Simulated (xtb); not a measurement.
**BSiHCl3F (SMILES FB[Si](Cl)(Cl)Cl) at GFN2-xTB**

Wanted: a geometry optimisation of BSiHCl3F. 

The calculation is run with xtb 6.7.1.

## (1) Starting point

The species is BSiHCl3F (7 atoms), meant as a singlet with charge 0. SMILES: `FB[Si](Cl)(Cl)Cl`. All atoms were displaced at random from a relaxed shape. The run starts from this shape.

Bond lengths: F1–B2 1.404 Å, B2–Si3 2.056 Å, Si3–Cl4 2.103 Å, Si3–Cl5 2.127 Å, Si3–Cl6 2.021 Å, B2–H7 1.093 Å. Angles: F1–B2–Si3 112.8°, B2–Si3–Cl4 113.9°, B2–Si3–Cl5 105.1°, B2–Si3–Cl6 107.9°, Cl4–Si3–Cl5 107.2°, Cl4–Si3–Cl6 114.1°, Cl5–Si3–Cl6 108.1°, F1–B2–H7 123.4°, Si3–B2–H7 123.8°.

## (2) A geometry optimisation at GFN2-xTB

xcontrol

```
$chrg 0
$spin 0
$opt
   engine=lbfgs
$end
```

input.xyz

```xyz
7

F      0.34967    -2.16460     0.52413
B      0.80700    -0.83897     0.58958
Si    -0.47872     0.49392    -0.30242
Cl    -2.11481    -0.41463    -1.26259
Cl     0.67625     1.45942    -1.80569
Cl    -0.99548     1.87791     1.07691
H      1.73364    -0.54654     1.09061
```

The run is started by

```sh
$ xtb input.xyz --opt normal -I xcontrol > xtb.out 2> xtb.err
```

Standard output:

```text
* xtb version 6.7.1
[...]
          :  # basis functions                  49          :
[...]
          :  # electrons                        36          :
[...]
          :  Hamiltonian                  GFN2-xTB          :
[...]
          :  net charge                          0          :
          :  unpaired electrons                  0          :
[...]
   *** convergence criteria satisfied after 16 iterations ***
[...]
   *** GEOMETRY OPTIMIZATION CONVERGED AFTER 9 CYCLES ***
[...]
   *** convergence criteria satisfied after 3 iterations ***
[...]
         ::                     SUMMARY                     ::
         :::::::::::::::::::::::::::::::::::::::::::::::::::::
         :: total energy             -22.014077123146 Eh    ::
         :: gradient norm              0.000247963692 Eh/a0 ::
         :: HOMO-LUMO gap              2.977324632710 eV    ::
         ::.................................................::
         :: SCC energy               -22.067165483758 Eh    ::
         :: -> isotropic ES            0.053111943719 Eh    ::
         :: -> anisotropic ES          0.000767317668 Eh    ::
         :: -> anisotropic XC         -0.003338450953 Eh    ::
         :: -> dispersion             -0.006922121391 Eh    ::
         :: repulsion energy           0.053088360613 Eh    ::
         :: add. restraining           0.000000000000 Eh    ::
         :: total charge              -0.000000000000 e     ::
         :::::::::::::::::::::::::::::::::::::::::::::::::::::
[...]
        18        2.0000           -0.4243053             -11.5459 (HOMO)
        19                         -0.3148906              -8.5686 (LUMO)
[...]
     #   Z          covCN         q      C6AA      α(0)
     1   9 F        0.723    -0.216    11.410     3.989
     2   5 B        2.592     0.317    17.342     7.080
     3  14 Si       3.344     0.519   112.673    21.228
     4  17 Cl       0.815    -0.175   104.536    15.641
     5  17 Cl       0.814    -0.197   105.248    15.694
     6  17 Cl       0.814    -0.195   105.198    15.690
     7   1 H        0.937    -0.053     4.170     3.193
[...]
     #   Z sym  total        # sym  WBO       # sym  WBO       # sym  WBO
 ---------------------------------------------------------------------------
     1   9 F    1.254 --     2 B    1.235
     2   5 B    3.195 --     1 F    1.235     7 H    0.978     3 Si   0.817
     3  14 Si   4.168 --     4 Cl   1.142     6 Cl   1.109     5 Cl   1.108
                             2 B    0.817
     4  17 Cl   1.299 --     3 Si   1.142
     5  17 Cl   1.268 --     3 Si   1.108
     6  17 Cl   1.270 --     3 Si   1.109
     7   1 H    0.997 --     2 B    0.978
 ---------------------------------------------------------------------------
[...]
molecular dipole:
                 x           y           z       tot (Debye)
 q only:        0.549      -0.265       0.346
   full:        0.473      -0.357       0.325       1.718
molecular quadrupole (traceless):
[...]
          | TOTAL ENERGY              -22.014077123146 Eh   |
          | GRADIENT NORM               0.000247963692 Eh/α |
          | HOMO-LUMO GAP               2.977324632710 eV   |
           -------------------------------------------------
[...]
```

Standard error:

```text
normal termination of xtb
```

It also wrote xtbopt.xyz:

```text
7
 energy: -22.014077123146 gnorm: 0.000247963692 xtb: 6.7.1
F            0.40074971111340       -2.12541578918338        0.60303011745815
B            0.75018262043919       -0.86672759058039        0.55744566966948
Si          -0.41762762988440        0.46298836801002       -0.33305460681962
Cl          -2.07004264726657       -0.31025387578706       -1.22595456217016
Cl           0.60956593902870        1.47452778844498       -1.77799639524172
Cl          -1.07186358160335        1.85511228369955        1.00905608189263
H            1.77659133336342       -0.62372856657381        1.07801346774344
```

Run time: 0.18 s. Hardware: 1 thread of Intel Xeon at 2.70GHz, shared host.

Step by step:

| step | energy from the first frame kept (eV) |
| --- | --- |
| 0 | 0.0000 |
| 1 | -0.3752 |
| 2 | -0.2113 |
| 3 | -0.3666 |
| 4 | -0.3710 |
| 5 | -0.4470 |
| 6 | -0.4480 |
| 7 | -0.4484 |
| 8 | -0.4484 |
| 9 | -0.4484 |
| 10 | -0.4484 |

After the run. Bond lengths: F1–B2 1.307 Å, B2–Si3 1.981 Å, Si3–Cl4 2.031 Å, Si3–Cl5 2.041 Å, Si3–Cl6 2.041 Å, B2–H7 1.176 Å. Angles: F1–B2–Si3 120.3°, B2–Si3–Cl4 114.9°, B2–Si3–Cl5 110.7°, B2–Si3–Cl6 110.6°, Cl4–Si3–Cl5 106.7°, Cl4–Si3–Cl6 106.7°, Cl5–Si3–Cl6 106.8°, F1–B2–H7 114.6°, Si3–B2–H7 125.1°.

## (3) Summary of results

At GFN2-xTB:

```
                      quantity          value
       total energy at the end   -22.01408 Eh
                 dipole moment         1.72 D
                   HOMO energy      -11.55 eV
                   LUMO energy       -8.57 eV
                 HOMO–LUMO gap        2.98 eV
             dispersion energy  -18.17 kJ/mol
mean polarisability (D4 model)     82.5 bohr³
```

In words: At the final geometry: Bond lengths: F1–B2 1.307 Å, B2–Si3 1.981 Å, Si3–Cl4 2.031 Å, Si3–Cl5 2.041 Å, Si3–Cl6 2.041 Å, B2–H7 1.176 Å. Angles: F1–B2–Si3 120.3°, B2–Si3–Cl4 114.9°, B2–Si3–Cl5 110.7°, B2–Si3–Cl6 110.6°, Cl4–Si3–Cl5 106.7°, Cl4–Si3–Cl6 106.7°, Cl5–Si3–Cl6 106.8°, F1–B2–H7 114.6°, Si3–B2–H7 125.1°. 
